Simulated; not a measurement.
# Cs2RbPdF6: the cost of one run

Computed with an electronic-structure code (DFT PBE, scalar-relativistic, plane waves, PAW, unless a step's input says otherwise).

2 further runs of the same task are left out: 2 set aside as unsound or not needed.

### Step 1. The starting structure

The structure is tetragonal, space group I4/mmm (No. 139). The conventional cell has a = 6.613 Å, b = 6.613 Å, c = 9.836 Å, α = 90.00°, β = 90.00°, γ = 90.00°. Cs (site symmetry -4m2) is surrounded by 12 F at 3.31 to 3.41 Å. Rb (site symmetry 4/mmm) is surrounded by 6 F at 2.67 to 2.69 Å. Pd (site symmetry 4/mmm) is surrounded by 6 F at 2.00 to 2.23 Å. F (site symmetry m2m) has 1 Pd at 2.00 Å and 1 Rb at 2.67 Å as nearest neighbours. F (site symmetry 4mm) has 1 Pd at 2.23 Å and 1 Rb at 2.69 Å as nearest neighbours.

Coordinates:

```
Cs Rb Pd F
1.0
    -3.30637    3.30637    4.91778
     3.30637   -3.30637    4.91778
     3.30637    3.30637   -4.91778
Cs Rb Pd F
2 1 1 6
Direct
  0.75000 0.25000 0.50000
  0.25000 0.75000 0.50000
  0.50000 0.50000 0.00000
  0.00000 0.00000 0.00000
  0.21415 0.21415 0.42829
  0.78585 0.78585 0.57171
  0.21415 0.78585 0.00000
  0.78585 0.21415 0.00000
  0.22675 0.22675 0.00000
  0.77325 0.77325 0.00000
```

This is candidate A: structure listed in a database for this formula (I4/mmm, No. 139).

(A quick probe on a coarse mesh, which set the mesh and smearing, is not shown.)

### Step 3. Full relaxation (candidate A)

Contents of input.yaml:

```yaml
crystal:
  lattice:
    - [-3.3063735, 3.3063735, 4.917777]
    - [3.3063735, -3.3063735, 4.917777]
    - [3.3063735, 3.3063735, -4.917777]
  atoms:
    - { symbol: Cs, position: [0.75, 0.25, 0.5] }
    - { symbol: Cs, position: [0.25, 0.75, 0.5] }
    - { symbol: Rb, position: [0.5, 0.5, 0.0] }
    - { symbol: Pd, position: [0.0, 0.0, 0.0], spin: 0.62 }
    - { symbol: F, position: [0.214147, 0.214147, 0.428294] }
    - { symbol: F, position: [0.785853, 0.785853, 0.571706] }
    - { symbol: F, position: [0.214147, 0.785853, 0.0] }
    - { symbol: F, position: [0.785853, 0.214147, 0.0] }
    - { symbol: F, position: [0.22675, 0.22675, 0.0], spin: 0.15 }
    - { symbol: F, position: [0.77325, 0.77325, 0.0], spin: 0.15 }
basis:
  ecutwfc: 420
kpoints:
  mp_grid: { grid: [8, 8, 8] }
hamiltonian:
  xc: pbe
scf:
  occupations: { method: gaussian, width: 0.02 }
output:
  forces: true
  stress: true
  eigenvalues: true
  populations: true
magnetization:
  spin_polarized: true
relax:
  adjacent_minimum: "off"
  f_tol: 0.01
  max_steps: 80
  cell: { stress_tol: 0.05 }
```

The run is started by

```console
dft run input.yaml --threads 1 --pin off --max-ram 2560MiB --backend cpu --events-out ev --progress --plain --runs-dir out
```

**Question.** How long does this run take on 1 thread of Arm Neoverse V1, shared host, and how much memory does it need?

About 7.6 min, with a peak of 1.1 GiB.
